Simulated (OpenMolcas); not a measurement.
# A workflow on Si

Wanted: a series of 9 runs (ROHF/def2-SVP, CASSCF(4,4)/def2-SVP, CASPT2(4,4)/def2-SVP, CASPT2[IPEA 0](4,4)/def2-SVP, SC-NEVPT2(4,4)/def2-SVP, PC-NEVPT2(4,4)/def2-SVP, MC-PDFT[tPBE](4,4)/def2-SVP, MC-PDFT[ftPBE](4,4)/def2-SVP, and more) of Si. 

Program for the calculation: OpenMolcas 26.06.

88 further runs of the same task are left out: 88 set aside as unsound or not needed.

## Step 1: The energy at ROHF/def2-SVP (run 1)

coord.xyz reads:

```xyz
1

Si     0.000000     0.000000     0.000000
```

step1.inp reads:

```
* Si Hartree-Fock

&GATEWAY
  BasLib = $CurrDir
  Coord = coord.xyz
  Basis = def2-SVP
  Group = NoSym

&SEWARD

&SCF
  UHF
  Spin = 3
  PrOrbitals = 1 2

&RASSCF
  FileOrb = $Project.UnaOrb
  Spin = 3
  Nactel = 2 0 0
  Inactive = 6
  Ras2 = 2
  OutOrbitals = Canonical
  OrbListing = Nothing
```

The basis set def2-SVP is read from a file made from the Basis Set Exchange's data (not shown).

Command:

```bash
$ export MOLCAS_MEM=1860
$ pymolcas step1.inp > step1.log
```

What it wrote:

```text
--- Start Module: gateway ---
[...]
--- Stop Module: gateway /rc=_RC_ALL_IS_WELL_ ---
[...]
      Basis functions           18
[...]
--- Start Module: scf ---
[...]
       Convergence after  19 Iterations
[...]
::    Total SCF energy                               -288.7531284762
[...]
      Total spin, S                                     1.0029663277
[...]
--- Stop Module: scf /rc=_RC_ALL_IS_WELL_ ---
--- Start Module: rasscf ---
[...]
      Number of active orbitals                  2
[...]
      Spin quantum number                      1.0
[...]
      Active orbitals                            2
[...]
      Number of CSFs                             1
[...]
      Number of root(s) required                 1
[...]
      Convergence after  7 iterations
[...]
      printout of CI-coefficients larger than  0.05 for root  1
      energy=    -288.749819
      conf/sym  11     Coeff  Weight
             1  uu   1.00000 1.00000
      Natural orbitals and occupation numbers for root  1
      sym 1:   1.000000   1.000000
      ************************************************************************************************************************
      *                                                    Final results                                                     *
[...]
::    RASSCF root number  1 Total energy:   -288.74981915
[...]
      Total electronic charge=   14.000000
      Total            charge=   -0.000000
[...]
      Dipole Moment (debye):
      Origin of the operator (angstrom)=    0.0000    0.0000    0.0000
                   X=  4.3230E-16               Y=  7.4237E-16               Z=  4.7805E-16           Total=  9.8312E-16
      Quadrupole Moment (debye*angstrom):
[...]
--- Stop Module: rasscf /rc=_RC_ALL_IS_WELL_ ---
[...]
```

Run time: 3.3 s. Hardware: 1 thread of AMD EPYC 7R43 (Zen 3), shared host; peak memory 0.37 GiB.

## Step 2: The Si atom: a single-point energy at CASSCF(4,4)/def2-SVP (run 2)

coord.xyz is that of step 1.

step2.input reads:

```
* Si CASSCF

&GATEWAY
 BasLib = $CurrDir
 Coord = coord.xyz
 Basis = def2-SVP
 Group = NoSym

&SEWARD

&RASSCF
 FileOrb = $CurrDir/step1.RasOrb
 Spin = 3
 Nactel = 4 0 0
 Inactive = 5
 Ras2 = 4
 OrbListing = Nothing
 OrbAppear = Compact
```

The basis set def2-SVP is read from a file made from the Basis Set Exchange's data (not shown).

Run the same way, it converges to -288.76293 Eh (log not shown).

Runs 3 to 8 aren't shown in full; the table further down has their settings and results.

## Step 3: The Si atom: the energy at MRCI(4,4)/def2-SVP (run 9)

coord.xyz is that of step 2.

step9.inp reads:

```
* Si MRCI
>>> EXPORT MOLCAS_PRINT=2

&GATEWAY
  BasLib = $CurrDir
  Coord = coord.xyz
  Basis = def2-SVP
  Group = NoSym

&SEWARD

&RASSCF
  FileOrb = $CurrDir/step2.RasOrb
  Spin = 3
  Nactel = 4 0 0
  Inactive = 5
  Ras2 = 4
  OrbListing = Nothing
  OrbAppear = Compact

&MOTRA
  LumOrb
  Frozen = 5

&GUGA
  Electrons = 4
  Spin = 3
  Inactive = 0
  Active = 4
  CIAll = 1

&MRCI
  SDCI
```

The basis set def2-SVP is read from a file made from the Basis Set Exchange's data (not shown).

Run the same way, it converges to -288.81516 Eh (log not shown).

## Step 4: Overview of the runs

| run | level | active rule | inactive | energy (Eh) | dipole moment (D) of the reference | wall time |
| --- | --- | --- | --- | --- | --- | --- |
| 1 | ROHF/def2-SVP | – | – | -288.749819 | 0.00 | 3.3 s |
| 2 | CASSCF(4,4)/def2-SVP | full valence | 5 | -288.762931 | 0.00 | 2.1 s |
| 3 | CASPT2(4,4)/def2-SVP | full valence | 5 | -288.799603 | 0.00 | 2.1 s |
| 4 | CASPT2[IPEA 0](4,4)/def2-SVP | full valence | 5 | -288.806299 | 0.00 | 2.2 s |
| 5 | SC-NEVPT2(4,4)/def2-SVP | full valence | 5 | -288.802254 | 0.00 | 2.2 s |
| 6 | PC-NEVPT2(4,4)/def2-SVP | full valence | 5 | -288.802372 | 0.00 | 2.2 s |
| 7 | MC-PDFT[tPBE](4,4)/def2-SVP | full valence | 5 | -289.118385 | 0.00 | 2.4 s |
| 8 | MC-PDFT[ftPBE](4,4)/def2-SVP | full valence | 5 | -289.183402 | 0.00 | 2.4 s |
| 9 | MRCI(4,4)/def2-SVP | full valence | 5 | -288.815157 | 0.00 | 2.2 s |

## Step 5: Outcome

| quantity | value |
| --- | --- |
| Si atom, run 9: total energy | -288.81516 Eh |
| Si atom, run 9: dipole moment (CASSCF density) | 0.00 D |

What this shows: Below the ROHF energy at the same shape and in the same basis (def2-SVP): CASSCF(4,4) -13.1 mEh; CASPT2(4,4) -49.8 mEh; CASPT2[IPEA 0](4,4) -56.5 mEh; SC-NEVPT2(4,4) -52.4 mEh; PC-NEVPT2(4,4) -52.6 mEh; MRCI(4,4) -65.3 mEh. Active-space methods hold only the correlation inside their space unless a perturbation or CI step follows. All runs together took 21 s, the longest 3.3 s.
